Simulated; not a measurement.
# CdAs: one candidate structure, part 2 of 4

Aim: relax CdAs from this start, HCl type (Cmc2_1, No. 36), and see where it ends.

DFT PBE, scalar-relativistic, plane waves, PAW.

### Step 3. Coarse relaxation

File input.yaml:

```yaml
crystal:
  lattice:
    - [3.2366939281, -2.8077277972, 0.0]
    - [3.2366939281, 2.8077277972, 0.0]
    - [0.0, 0.0, 5.9710751848]
  atoms:
    - { symbol: Cd, position: [0.919, 0.081, 0.83] }
    - { symbol: Cd, position: [0.081, 0.919, 0.33] }
    - { symbol: As, position: [0.75, 0.25, 0.0] }
    - { symbol: As, position: [0.25, 0.75, 0.5] }
basis:
  ecutwfc: 420
kpoints:
  mp_grid: { grid: [4, 4, 4] }
hamiltonian:
  xc: pbe
scf:
  occupations: { method: gaussian, width: 0.1 }
  lower_state_search: "off"
output:
  forces: true
  stress: true
  eigenvalues: true
relax:
  adjacent_minimum: "off"
  f_tol: 0.04
  max_steps: 70
  cell: { stress_tol: 0.4 }
```

Launch:

```console
$ dft run input.yaml --threads 1 --pin off --max-ram 2560MiB --backend cpu --events-out ev --progress --plain --runs-dir out
```

The program printed:

```text
Warning: RAYON_NUM_THREADS=1 ignored (pool sized by the plan → 1); use --threads N
Engine: dft, x86_64-unknown-linux-gnu
Pseudopotentials: kind: paw
Pseudopotential: Cd, paw, valence charge 20, recommended cutoff 420 eV (normal), Cd.paw
Pseudopotential: As, paw, valence charge 15, recommended cutoff 420 eV (normal), As.paw
Functional definition: PBE
  parameter kappa = 0.804
  parameter beta = 0.06672455060314922
  exchange = pbe_x(kappa = kappa, mu = beta*pi^2/3)
  correlation = pbe_c(beta = beta)
Crystal: 4 atoms, lattice volume = 108.527 Å³
Basis set: ecut = 420 eV, 2129 PW (Γ), exchange–correlation on 60×60×80 points (8 copies of the dense FFT grid, shifted against one another)
Bands: 42, of which v1, the nominal top of the filled ones, is band 35 counted from 1 (34 counted from 0)
Symmetry: 4 space group operations
Space group: Cmc21 (ITA 36), of the structure as read, at distance tolerance 4.8e-5 Å
k-points: 21 of 64 (time reversal used)
Non-local potential: Cd, projectors of the file, l = 0: 3, l = 1: 2, l = 2: 2, l = 3: 1
Non-local potential: As, projectors of the file, l = 0: 2, l = 1: 2, l = 2: 3, l = 3: 1
PAW form: soft (Blöchl's): semilocal exchange-correlation on the pseudo side does not see the compensation charge
PAW one-centre angular grid: Cd, 590 points (default); XC on 64 Gauss nodes
PAW one-centre angular grid: As, 590 points (default); XC on 64 Gauss nodes
Initial density: superposition of atomic densities (neutral atoms: chi_scale 0, normalization atom), corrected by the library's trained network
Initial wavefunctions: pseudopotential atomic-orbital guess
Functional: x = pbe(κ = 0.804, μ = 0.2195149727645171), c = pbe(β = 0.06672455060314922)
SCF iter   1: F=—  HF=-26150.929213 eV  |F-HF|=—  |Δ(HF+E_count)|=         —  Δρ=4.11e-2  dr2=1.28e0  ethr=1.77e-3  ⟨swp⟩=7.2  Hψ=3758  notcnv=0  defer=23
preconditioner: auto → LDOS  [metal: Δε(μ)=0.049 eV  Ē_g=14.412 eV  σ=0.100 eV  W_gap=0.26  n_scr=28 (ndim 8)  ℏωp=20.8 eV  f_vac=0.141  D(μ)=6.38/eV (n_scr^D=62)  β→1.0]
SCF iter   2: F=—  HF=-26150.926732 eV  |F-HF|=—  |Δ(HF+E_count)|=   2.48e-3  Δρ=2.39e-2  dr2=5.23e-1  ethr=1.77e-3  ⟨swp⟩=3.0  Hψ=1980  notcnv=0  defer=39
SCF iter   3: F=—  HF=-26150.737380 eV  |F-HF|=—  |Δ(HF+E_count)|=   1.89e-1  Δρ=9.97e-3  dr2=1.50e-1  ethr=7.48e-4  ⟨swp⟩=2.7  Hψ=1669  notcnv=0  defer=39
SCF iter   4: F=—  HF=-26150.709971 eV  |F-HF|=—  |Δ(HF+E_count)|=   2.74e-2  Δρ=5.19e-3  dr2=4.06e-2  ethr=2.15e-4  ⟨swp⟩=2.3  Hψ=1305  notcnv=0  defer=39
SCF iter   5: F=—  HF=-26150.699453 eV  |F-HF|=—  |Δ(HF+E_count)|=   1.05e-2  Δρ=1.89e-3  dr2=5.67e-3  ethr=5.80e-5  ⟨swp⟩=2.0  Hψ=1286  notcnv=0  defer=39
SCF iter   6: F=—  HF=-26150.698250 eV  |F-HF|=—  |Δ(HF+E_count)|=   1.20e-3  Δρ=1.05e-3  dr2=1.20e-3  ethr=8.11e-6  ⟨swp⟩=2.0  Hψ=1413  notcnv=0  defer=39
SCF iter   7: F=—  HF=-26150.697749 eV  |F-HF|=—  |Δ(HF+E_count)|=   5.01e-4  Δρ=1.33e-4  dr2=2.34e-5  ethr=1.71e-6  ⟨swp⟩=2.0  Hψ=1413  notcnv=0  defer=39
SCF iter   8: F=—  HF=-26150.697759 eV  |F-HF|=—  |Δ(HF+E_count)|=   1.00e-5  Δρ=4.17e-5  dr2=2.22e-6  ethr=3.34e-8  ⟨swp⟩=3.0  Hψ=1551  notcnv=0  defer=39
SCF iter   9: F=—  HF=-26150.697760 eV  |F-HF|=—  |Δ(HF+E_count)|=   1.27e-6  Δρ=1.59e-5  dr2=2.74e-7  ethr=3.17e-9  ⟨swp⟩=2.0  Hψ=1209  notcnv=0  defer=39
SCF iter  10: F=-26150.697760 eV  HF=-26150.697760 eV  |F-HF|=3.75e-10  |Δ(HF+E_count)|=   3.66e-8  Δρ=3.75e-6  dr2=1.73e-8  ethr=1.43e-10  ⟨swp⟩=11.1  Hψ=4243  notcnv=0
SCF 1 converged in 10 iterations: F = -26150.697760 eV  dr2 = 1.73e-8
relax step   1: F+E_penalty+E_count = -26150.69775974 eV  Δ(F+E_penalty+E_count) = +0.000e0 eV  max|allowed force component| = 1.148e2 eV/Å  Δτ_max = 0.0000 Å  P = +215.887 GPa  Ω = 108.527 Å³  (10 SCF iters, dr2 threshold 1.00e-7 eV, accepted)
Crystal: 4 atoms, lattice volume = 111.190 Å³
Basis set: ecut = 420 eV, 2179 PW (Γ), exchange–correlation on 60×60×80 points (8 copies of the dense FFT grid, shifted against one another)
Initial density: handed on by an earlier stage of this run
Initial wavefunctions: those handed on with the density
iter 1 solved again at ethr=1.38e-3 eV; its pass at ethr=3.10e-3 eV (dr2=9.64e-1 eV) is discarded
SCF iter   1: F=—  HF=-26207.395163 eV  |F-HF|=—  |Δ(HF+E_count)|=         —  Δρ=4.42e-2  dr2=9.66e-1  ethr=1.38e-3  ⟨swp⟩=1.8  Hψ=4569  notcnv=0
preconditioner: auto → LDOS  [metal: Δε(μ)=0.016 eV  Ē_g=12.482 eV  σ=0.100 eV  W_gap=0.09  n_scr=28 (ndim 8)  ℏωp=20.5 eV  f_vac=0.093  D(μ)=5.65/eV (n_scr^D=44)  β→1.0]
SCF iter   2: F=—  HF=-26207.864477 eV  |F-HF|=—  |Δ(HF+E_count)|=   4.69e-1  Δρ=1.87e-2  dr2=2.23e-1  ethr=1.38e-3  ⟨swp⟩=3.0  Hψ=1901  notcnv=0
SCF iter   3: F=—  HF=-26207.683079 eV  |F-HF|=—  |Δ(HF+E_count)|=   1.81e-1  Δρ=5.79e-3  dr2=4.05e-2  ethr=3.18e-4  ⟨swp⟩=2.4  Hψ=1833  notcnv=0  defer=26
SCF iter   4: F=—  HF=-26207.664397 eV  |F-HF|=—  |Δ(HF+E_count)|=   1.87e-2  Δρ=1.40e-3  dr2=3.00e-3  ethr=5.78e-5  ⟨swp⟩=2.0  Hψ=1563  notcnv=0  defer=30
SCF iter   5: F=—  HF=-26207.664015 eV  |F-HF|=—  |Δ(HF+E_count)|=   3.82e-4  Δρ=5.94e-4  dr2=6.80e-4  ethr=4.28e-6  ⟨swp⟩=3.0  Hψ=1421  notcnv=0  defer=30
SCF iter   6: F=—  HF=-26207.663915 eV  |F-HF|=—  |Δ(HF+E_count)|=   1.00e-4  Δρ=2.56e-4  dr2=1.07e-4  ethr=9.72e-7  ⟨swp⟩=2.0  Hψ=1205  notcnv=0  defer=30
SCF iter   7: F=—  HF=-26207.663906 eV  |F-HF|=—  |Δ(HF+E_count)|=   9.00e-6  Δρ=8.19e-5  dr2=9.91e-6  ethr=1.53e-7  ⟨swp⟩=2.0  Hψ=1426  notcnv=0  defer=30
SCF iter   8: F=-26207.663903 eV  HF=-26207.663903 eV  |F-HF|=5.42e-8  |Δ(HF+E_count)|=   2.80e-6  Δρ=1.65e-5  dr2=3.52e-7  ethr=5.71e-10  ⟨swp⟩=8.1  Hψ=4590  notcnv=0
SCF 2 converged in 8 iterations: F = -26207.663903 eV  dr2 = 3.52e-7
relax step   2: F+E_penalty+E_count = -26207.66390322 eV  Δ(F+E_penalty+E_count) = -5.697e1 eV  max|allowed force component| = 1.831e1 eV/Å  Δτ_max = 0.1973 Å  P = +47.185 GPa  Ω = 111.190 Å³  energy of the carried Pulay correction = -3.080e-2 eV  (8 SCF iters, dr2 threshold 4.00e-7 eV, accepted)
Crystal: 4 atoms, lattice volume = 121.009 Å³
Basis set: ecut = 420 eV, 2375 PW (Γ), exchange–correlation on 60×60×80 points (8 copies of the dense FFT grid, shifted against one another)
iter 1 solved again at ethr=1.80e-4 eV; its pass at ethr=3.10e-3 eV (dr2=1.26e-1 eV) is discarded
SCF iter   1: F=—  HF=-26212.173095 eV  |F-HF|=—  |Δ(HF+E_count)|=         —  Δρ=1.08e-2  dr2=1.26e-1  ethr=1.80e-4  ⟨swp⟩=1.9  Hψ=5128  notcnv=0
preconditioner: auto → LDOS  [metal: Δε(μ)=0.009 eV  Ē_g=11.726 eV  σ=0.100 eV  W_gap=0.05  n_scr=36 (ndim 8)  ℏωp=19.7 eV  f_vac=0.153  D(μ)=6.43/eV (n_scr^D=58)  β→1.0]
SCF iter   2: F=—  HF=-26212.158191 eV  |F-HF|=—  |Δ(HF+E_count)|=   1.49e-2  Δρ=6.89e-3  dr2=6.08e-2  ethr=1.80e-4  ⟨swp⟩=2.8  Hψ=1662  notcnv=0
SCF iter   3: F=—  HF=-26212.138245 eV  |F-HF|=—  |Δ(HF+E_count)|=   1.99e-2  Δρ=1.95e-3  dr2=7.05e-3  ethr=8.68e-5  ⟨swp⟩=2.9  Hψ=1757  notcnv=0  defer=8
SCF iter   4: F=—  HF=-26212.136800 eV  |F-HF|=—  |Δ(HF+E_count)|=   1.45e-3  Δρ=9.16e-4  dr2=1.39e-3  ethr=1.01e-5  ⟨swp⟩=2.0  Hψ=1234  notcnv=0  defer=8
SCF iter   5: F=—  HF=-26212.136527 eV  |F-HF|=—  |Δ(HF+E_count)|=   2.73e-4  Δρ=3.96e-4  dr2=2.95e-4  ethr=1.98e-6  ⟨swp⟩=2.5  Hψ=1404  notcnv=0  defer=8
SCF iter   6: F=—  HF=-26212.136668 eV  |F-HF|=—  |Δ(HF+E_count)|=   1.41e-4  Δρ=7.61e-5  dr2=1.37e-5  ethr=4.22e-7  ⟨swp⟩=2.0  Hψ=1304  notcnv=0  defer=8
SCF iter   7: F=—  HF=-26212.136664 eV  |F-HF|=—  |Δ(HF+E_count)|=   4.01e-6  Δρ=3.47e-5  dr2=1.24e-6  ethr=1.96e-8  ⟨swp⟩=2.0  Hψ=1525  notcnv=0  defer=8
SCF iter   8: F=-26212.136664 eV  HF=-26212.136664 eV  |F-HF|=7.57e-8  |Δ(HF+E_count)|=   3.01e-7  Δρ=1.04e-5  dr2=1.90e-7  ethr=5.71e-10  ⟨swp⟩=8.5  Hψ=4372  notcnv=0
SCF 3 converged in 8 iterations: F = -26212.136664 eV  dr2 = 1.90e-7
relax step   3: F+E_penalty+E_count = -26212.13666411 eV  Δ(F+E_penalty+E_count) = -4.473e0 eV  max|allowed force component| = 1.255e1 eV/Å  Δτ_max = 0.0931 Å  P = +30.648 GPa  Ω = 121.009 Å³  energy of the carried Pulay correction = -1.354e-1 eV  (8 SCF iters, dr2 threshold 4.00e-7 eV, accepted)
[... from here on, the SCF cycles and remarks between the steps are left out ...]
relax step   4: F+E_penalty+E_count = -26216.35393571 eV  Δ(F+E_penalty+E_count) = -4.217e0 eV  max|allowed force component| = 5.834e0 eV/Å  Δτ_max = 0.1017 Å  P = +15.804 GPa  Ω = 128.536 Å³  energy of the carried Pulay correction = -2.074e-1 eV  (8 SCF iters, dr2 threshold 4.00e-7 eV, accepted)
relax step   5: F+E_penalty+E_count = -26218.35648779 eV  Δ(F+E_penalty+E_count) = -2.003e0 eV  max|allowed force component| = 2.708e0 eV/Å  Δτ_max = 0.1435 Å  P = +6.503 GPa  Ω = 134.768 Å³  energy of the carried Pulay correction = -2.623e-1 eV  (7 SCF iters, dr2 threshold 4.00e-7 eV, accepted)
relax step   6: F+E_penalty+E_count = -26219.18845086 eV  Δ(F+E_penalty+E_count) = -8.320e-1 eV  max|allowed force component| = 1.904e0 eV/Å  Δτ_max = 0.1833 Å  P = +0.941 GPa  Ω = 128.401 Å³  energy of the carried Pulay correction = -2.062e-1 eV  (7 SCF iters, dr2 threshold 4.00e-7 eV, accepted)
relax step   7: F+E_penalty+E_count = -26219.51500478 eV  Δ(F+E_penalty+E_count) = -3.266e-1 eV  max|allowed force component| = 1.679e0 eV/Å  Δτ_max = 0.0761 Å  P = +0.409 GPa  Ω = 121.941 Å³  energy of the carried Pulay correction = -1.447e-1 eV  (6 SCF iters, dr2 threshold 4.00e-7 eV, accepted)
relax step   8: F+E_penalty+E_count = -26220.03479875 eV  Δ(F+E_penalty+E_count) = -5.198e-1 eV  max|allowed force component| = 1.477e0 eV/Å  Δτ_max = 0.1280 Å  P = +0.623 GPa  Ω = 110.642 Å³  energy of the carried Pulay correction = -2.455e-2 eV  (6 SCF iters, dr2 threshold 4.00e-7 eV, accepted)
relax step   9: F+E_penalty+E_count = -26220.50759894 eV  Δ(F+E_penalty+E_count) = -4.728e-1 eV  max|allowed force component| = 1.030e0 eV/Å  Δτ_max = 0.1220 Å  P = +1.892 GPa  Ω = 102.116 Å³  energy of the carried Pulay correction = +7.902e-2 eV  (6 SCF iters, dr2 threshold 4.00e-7 eV, accepted)
relax step  10: F+E_penalty+E_count = -26220.82685845 eV  Δ(F+E_penalty+E_count) = -3.193e-1 eV  max|allowed force component| = 4.484e-1 eV/Å  Δτ_max = 0.0826 Å  P = +2.079 GPa  Ω = 96.682 Å³  energy of the carried Pulay correction = +1.520e-1 eV  (8 SCF iters, dr2 threshold 4.00e-7 eV, accepted)
relax step  11: F+E_penalty+E_count = -26220.90424575 eV  Δ(F+E_penalty+E_count) = -7.739e-2 eV  max|allowed force component| = 1.613e-1 eV/Å  Δτ_max = 0.2000 Å  P = +0.243 GPa  Ω = 98.124 Å³  energy of the carried Pulay correction = +1.320e-1 eV  (7 SCF iters, dr2 threshold 4.00e-7 eV, accepted)
relax step  12: F+E_penalty+E_count = -26220.92939128 eV  Δ(F+E_penalty+E_count) = -2.515e-2 eV  max|allowed force component| = 7.487e-2 eV/Å  Δτ_max = 0.2000 Å  P = +0.332 GPa  Ω = 99.050 Å³  energy of the carried Pulay correction = +1.195e-1 eV  (7 SCF iters, dr2 threshold 4.00e-7 eV, accepted)
relax step  13: F+E_penalty+E_count = -26220.92915559 eV  Δ(F+E_penalty+E_count) = +2.357e-4 eV  max|allowed force component| = 9.945e-2 eV/Å  Δτ_max = 0.1950 Å  P = -0.222 GPa  Ω = 100.424 Å³  energy of the carried Pulay correction = +1.011e-1 eV  (7 SCF iters, dr2 threshold 4.00e-7 eV, accepted)
relax step  14: F+E_penalty+E_count = -26220.94231501 eV  Δ(F+E_penalty+E_count) = -1.316e-2 eV  max|allowed force component| = 1.580e-2 eV/Å  Δτ_max = 0.1205 Å  P = +0.018 GPa  Ω = 100.262 Å³  energy of the carried Pulay correction = +1.033e-1 eV  (6 SCF iters, dr2 threshold 4.00e-7 eV, accepted)
relax step  15: F+E_penalty+E_count = -26220.93425772 eV  Δ(F+E_penalty+E_count) = +8.057e-3 eV  max|allowed force component| = 8.965e-2 eV/Å  Δτ_max = 0.1165 Å  P = -0.253 GPa  Ω = 100.933 Å³  energy of the carried Pulay correction = +9.440e-2 eV  (7 SCF iters, accepted)
relax step  16: F+E_penalty+E_count = -26220.93860967 eV  Δ(F+E_penalty+E_count) = -4.352e-3 eV  max|allowed force component| = 1.047e-2 eV/Å  Δτ_max = 0.0256 Å  P = -0.086 GPa  Ω = 100.724 Å³  energy of the carried Pulay correction = +9.714e-2 eV  (5 SCF iters, dr2 threshold 4.00e-7 eV, accepted)
relax step  17: F+E_penalty+E_count = -26221.06294438 eV  Δ(F+E_penalty+E_count) = -1.243e-1 eV  max|allowed force component| = 1.962e-2 eV/Å  Δτ_max = 0.0000 Å  P = -0.409 GPa  Ω = 100.724 Å³  stress off target by 2.87e0 GPa  SCF on the basis re-selected at this cell (its energy is not comparable with the rows above)  (6 SCF iters)
relax step  18: F+E_penalty+E_count = -26221.16900129 eV  Δ(F+E_penalty+E_count) = -1.061e-1 eV  max|allowed force component| = 8.571e-3 eV/Å  Δτ_max = 0.0419 Å  P = +0.741 GPa  Ω = 97.982 Å³  energy of the carried Pulay correction = +6.597e-4 eV  (7 SCF iters, dr2 threshold 4.00e-7 eV, accepted)
relax step  19: F+E_penalty+E_count = -26221.17976113 eV  Δ(F+E_penalty+E_count) = -1.076e-2 eV  max|allowed force component| = 1.032e-1 eV/Å  Δτ_max = 0.0296 Å  P = -0.979 GPa  Ω = 100.302 Å³  energy of the carried Pulay correction = +2.038e-5 eV  (7 SCF iters, dr2 threshold 4.00e-7 eV, accepted)
relax step  20: F+E_penalty+E_count = -26221.18863982 eV  Δ(F+E_penalty+E_count) = -8.879e-3 eV  max|allowed force component| = 1.121e-3 eV/Å  Δτ_max = 0.0225 Å  P = -0.077 GPa  Ω = 98.867 Å³  energy of the carried Pulay correction = +4.005e-4 eV  (5 SCF iters, dr2 threshold 4.00e-7 eV, accepted)
Basis set: ecut = 420 eV, 1927 PW (Γ), exchange–correlation on 48×48×108 points (8 copies of the dense FFT grid, shifted against one another)
iter 1 solved again at ethr=4.00e-8 eV; its pass at ethr=3.10e-3 eV (dr2=2.80e-5 eV) is discarded
SCF iter   1: F=—  HF=-26221.188260 eV  |F-HF|=—  |Δ(HF+E_count)|=         —  Δρ=1.20e-4  dr2=2.26e-6  ethr=4.00e-8  ⟨swp⟩=3.0  Hψ=5183  notcnv=0
preconditioner: auto → Resta (q_TF=auto, 2.576 Å⁻¹)  ε∞=4.8  [insulator: Δε(μ)=0.469 eV  Ē_g=11.127 eV  σ=0.100 eV  W_gap=1.00  n_scr=30 (ndim 8)  ℏωp=21.8 eV  f_vac=0.074  D(μ)=0.00/eV (n_scr^D=0)  ε∞_Penn≈4.8]
SCF iter   2: F=—  HF=-26221.188259 eV  |F-HF|=—  |Δ(HF+E_count)|=   7.14e-7  Δρ=6.29e-5  dr2=6.79e-7  ethr=3.24e-9  ⟨swp⟩=2.5  Hψ=1445  notcnv=0
SCF iter   3: F=—  HF=-26221.188264 eV  |F-HF|=—  |Δ(HF+E_count)|=   5.02e-6  Δρ=6.16e-6  dr2=2.77e-8  ethr=9.71e-10  ⟨swp⟩=2.2  Hψ=1337  notcnv=0
SCF iter   4: F=—  HF=-26221.188264 eV  |F-HF|=—  |Δ(HF+E_count)|=   2.26e-8  Δρ=2.42e-6  dr2=9.10e-9  ethr=3.96e-11  ⟨swp⟩=2.0  Hψ=1446  notcnv=0
SCF iter   5: F=-26221.188264 eV  HF=-26221.188264 eV  |F-HF|=1.53e-10  |Δ(HF+E_count)|=   1.22e-8  Δρ=1.26e-6  dr2=1.48e-9  ethr=3.66e-12  ⟨swp⟩=2.2  Hψ=3152  notcnv=0
SCF 21 converged in 5 iterations: F = -26221.188264 eV  dr2 = 1.48e-9
relax step  21: F+E_penalty+E_count = -26221.18826390 eV  Δ(F+E_penalty+E_count) = +3.759e-4 eV  max|allowed force component| = 1.127e-3 eV/Å  Δτ_max = 0.0000 Å  P = -0.079 GPa  Ω = 98.867 Å³  stress off target by 9.98e-2 GPa  SCF on the basis re-selected at this cell (its energy is not comparable with the rows above)  (5 SCF iters)
basis re-selected at this cell: Δ(F+E_penalty+E_count) = +3.759e-4 eV, ΔP = -0.002 GPa vs the last step (what re-selecting the basis moved, of the pressure what is left beyond the Pulay correction that the steps carried, after the strain that the cell walked since its last selection, with what the two solves' SCF thresholds leave and, on support functions, any second-order correction that the steps lacked; it is no measure of the basis error at this ecutwfc). The dense FFT grid was sized anew with the basis: this SCF ran on 24×24×54 points, the steps before it on 25×25×54, so part of this shift can come from that change (see relax.cell in the input reference). This SCF's stress stands 9.98e-2 GPa from its target on what of the cell is left free (relax.cell.stress_tol is 4.00e-1 GPa) and its largest allowed force component is 1.13e-3 eV/Å (relax.f_tol is 4.00e-2 eV/Å): within both
SCF converged after 5 iterations
Free energy (F): -26221.188264 eV
Harris-Foulkes:  -26221.188264 eV  (|F-HF|=1.53e-10)
Internal energy: -26221.188244 eV  (E = F + TS)
E sigma→0 (E₀):  -26221.188254 eV
Entropy (-TS):   -0.000020 eV (-0.005 meV/atom)
Fermi energy:    9.657000 eV
--- Per-component energies (eV) ---
  E_band       = -1418.249562
  E_kinetic    = 1212.567777
  E_local      = -10486.091968  (includes V_loc(G=0)·N_el)
  E_nonlocal   = -1275.963061
  E_hartree    = 5172.325748
  E_xc         = -511.056369
  E_vxc        = -600.559700  (∫ρ·V_xc dr)
  E_paw        = -11834.758279  (= ΣΔE_a)
  E_vpaw       = -612.855322  (= ΣTr[D̂ρ^β])
  E_aug_tail   = 0.000043  (compensation charges beyond the density's cutoff)
  E_ewald      = -8498.212135
  E_smearing   = -0.000020  (= −TS)
  E_closure    = -0.000000  (closes the sum)
  Σ components = -26221.188264   (vs F -26221.188264, Δ=0.00e0)
--- Forces (eV/Å), atoms counted from 1 ---
  atom   1  Cd     0.00000000     0.00033062    -0.00085704
  atom   2  Cd     0.00000000    -0.00033062    -0.00085704
  atom   3  As    -0.00000000     0.00112707     0.00085675
  atom   4  As     0.00000000    -0.00112707     0.00085675
  max |Σ_I F_I| component: 5.80e-7 eV/Å
--- Stress (GPa, compression-positive) ---
       -0.096242      -0.000000      -0.000000
       -0.000000      -0.040128       0.000000
       -0.000000       0.000000      -0.099754
  P = ⅓ Tr σ = -0.0787 GPa (-0.787 kbar)
--- Band table (eV; the first three rows and the last of 21) ---
  k-point 0: bands = ["-92.5085", "-92.5085", "-53.5730", "-53.5730", "-53.5729", "-53.5729", "-53.5598", "-53.5597", "-25.4782", "-25.4782", "-25.4773", "-25.4773", "-25.4102", "-25.4102", "-25.4099", "-25.4099", "-25.3917", "-25.3915", "-1.8498", "-1.3836", "1.1960", "1.2743", "1.2912", "1.5530", "1.5580", "1.6364", "1.6398", "1.6887", "1.6927", "1.7097", "4.3072", "9.1099", "9.8706", "10.2680", "10.2884", "11.1291", "11.1420", "13.5213", "14.9159", "16.5601", "17.1056", "17.2500"]
  k-point 1: bands = ["-92.5085", "-92.5085", "-53.5730", "-53.5730", "-53.5729", "-53.5729", "-53.5598", "-53.5597", "-25.4782", "-25.4782", "-25.4773", "-25.4773", "-25.4102", "-25.4102", "-25.4099", "-25.4099", "-25.3916", "-25.3915", "-1.7854", "-1.4555", "1.2312", "1.2768", "1.2887", "1.5649", "1.5655", "1.5697", "1.6239", "1.6275", "1.6894", "1.6924", "4.8039", "7.6043", "10.3771", "10.3966", "10.9813", "10.9956", "11.4553", "13.4896", "14.8435", "16.3371", "16.6223", "17.0014"]
  k-point 2: bands = ["-92.5085", "-92.5085", "-53.5730", "-53.5730", "-53.5729", "-53.5729", "-53.5598", "-53.5598", "-25.4782", "-25.4782", "-25.4773", "-25.4773", "-25.4102", "-25.4102", "-25.4099", "-25.4099", "-25.3916", "-25.3916", "-1.6243", "-1.6243", "1.2827", "1.2827", "1.3524", "1.3524", "1.5941", "1.5941", "1.5983", "1.5983", "1.6909", "1.6909", "6.0105", "6.0105", "10.6605", "10.6605", "10.6776", "10.6776", "13.0152", "13.0152", "15.0723", "15.0723", "16.7922", "16.7922"]
  k-point 20: bands = ["-92.5083", "-92.5083", "-53.5762", "-53.5762", "-53.5761", "-53.5761", "-53.5593", "-53.5593", "-25.4812", "-25.4812", "-25.4686", "-25.4686", "-25.4116", "-25.4116", "-25.4113", "-25.4113", "-25.3884", "-25.3884", "-0.3474", "-0.3474", "1.3471", "1.3471", "1.3494", "1.3494", "1.4230", "1.4230", "1.9009", "1.9009", "2.6377", "2.6377", "7.1240", "7.1240", "7.1444", "7.1444", "8.7442", "8.7442", "11.1060", "11.1060", "14.1843", "14.1843", "14.2154", "14.2154"]
--- Relaxed structure (19 steps of the walk, 19 accepted, 2 SCFs on fresh bases) ---
  F+E_penalty+E_count = -26221.18826390 eV   max|allowed force component| = 1.127e-3 eV/Å   (the final SCF, on the basis selected at the relaxed cell)
  cell:  # Å, volume = 98.8672 Å³
    - [2.4948458139863114, -2.486052313802689, 0.0]
    - [2.4948458139863114, 2.486052313802689, 0.0]
    - [0.0, 0.0, 7.9701835465820094]
  atoms:
    - { symbol: Cd, position: [0.7496802486563854, 0.2503197513436146, 0.7481001984727846] }
    - { symbol: Cd, position: [0.2503197513436146, 0.7496802486563854, 0.24810019847278467] }
    - { symbol: As, position: [0.7502831619570957, 0.24971683804290434, 0.08189980152721547] }
    - { symbol: As, position: [0.24971683804290434, 0.7502831619570957, 0.5818998015272154] }
```

Run time: 5.9 min. Hardware: 1 thread of Intel Xeon at 2.50GHz (Skylake/Cascade Lake), shared host; peak memory 0.41 GiB.

Relaxation path:

| step | energy from step 1 (eV/cell) | largest force component (eV/Å) | pressure (GPa) | volume (Å³) |
| --- | --- | --- | --- | --- |
| 1 | 0.0000 | 114.7995 | 215.89 | 108.53 |
| 2 | -56.9661 | 18.3139 | 47.19 | 111.19 |
| 3 | -61.4389 | 12.5535 | 30.65 | 121.01 |
| 4 | -65.6562 | 5.8345 | 15.80 | 128.54 |
| 5 | -67.6587 | 2.7083 | 6.50 | 134.77 |
| 6 | -68.4907 | 1.9036 | 0.94 | 128.40 |
| 7 | -68.8172 | 1.6794 | 0.41 | 121.94 |
| 8 | -69.3370 | 1.4772 | 0.62 | 110.64 |
| 9 | -69.8098 | 1.0297 | 1.89 | 102.12 |
| 10 | -70.1291 | 0.4484 | 2.08 | 96.68 |
| 11 | -70.2065 | 0.1613 | 0.24 | 98.12 |
| 12 | -70.2316 | 0.0749 | 0.33 | 99.05 |
| 13 | -70.2314 | 0.0995 | -0.22 | 100.42 |
| 14 | -70.2446 | 0.0158 | 0.02 | 100.26 |
| 15 | -70.2365 | 0.0897 | -0.25 | 100.93 |
| 16 | -70.2409 | 0.0105 | -0.09 | 100.72 |
| 17 | -70.3652 | 0.0196 | -0.41 | 100.72 |
| 18 | -70.4712 | 0.0086 | 0.74 | 97.98 |
| 19 | -70.4820 | 0.1032 | -0.98 | 100.30 |
| 20 | -70.4909 | 0.0011 | -0.08 | 98.87 |
| 21 | -70.4905 | 0.0011 | -0.08 | 98.87 |

Step 1 is the start. Steps 17, 21 each repeat the geometry before them on a plane-wave basis chosen anew, so the energy can jump there without any move. The walk judges its steps with a correction for the finite basis (Pulay term) that this column leaves out, so accepted steps can climb here and lower ones be refused.

Lengths and angles in the start's conventional setting:

|  | before | after | change |
| --- | --- | --- | --- |
| a (Å) | 6.473 | 4.990 | -22.9 % |
| b (Å) | 5.615 | 4.972 | -11.5 % |
| c (Å) | 5.971 | 7.970 | +33.5 % |
| volume (Å³/atom) | 27.13 | 24.72 | -8.9 % |
| shortest distance (Å) | 1.390 | 2.660 | +91.5 % |
| space group (0.01 Å) | Cmc2_1 | Fmm2 | changed |

The run keeps the 4 symmetry operations of the start, so it could not have lowered the symmetry.

(Continued in part 3 of 4.)
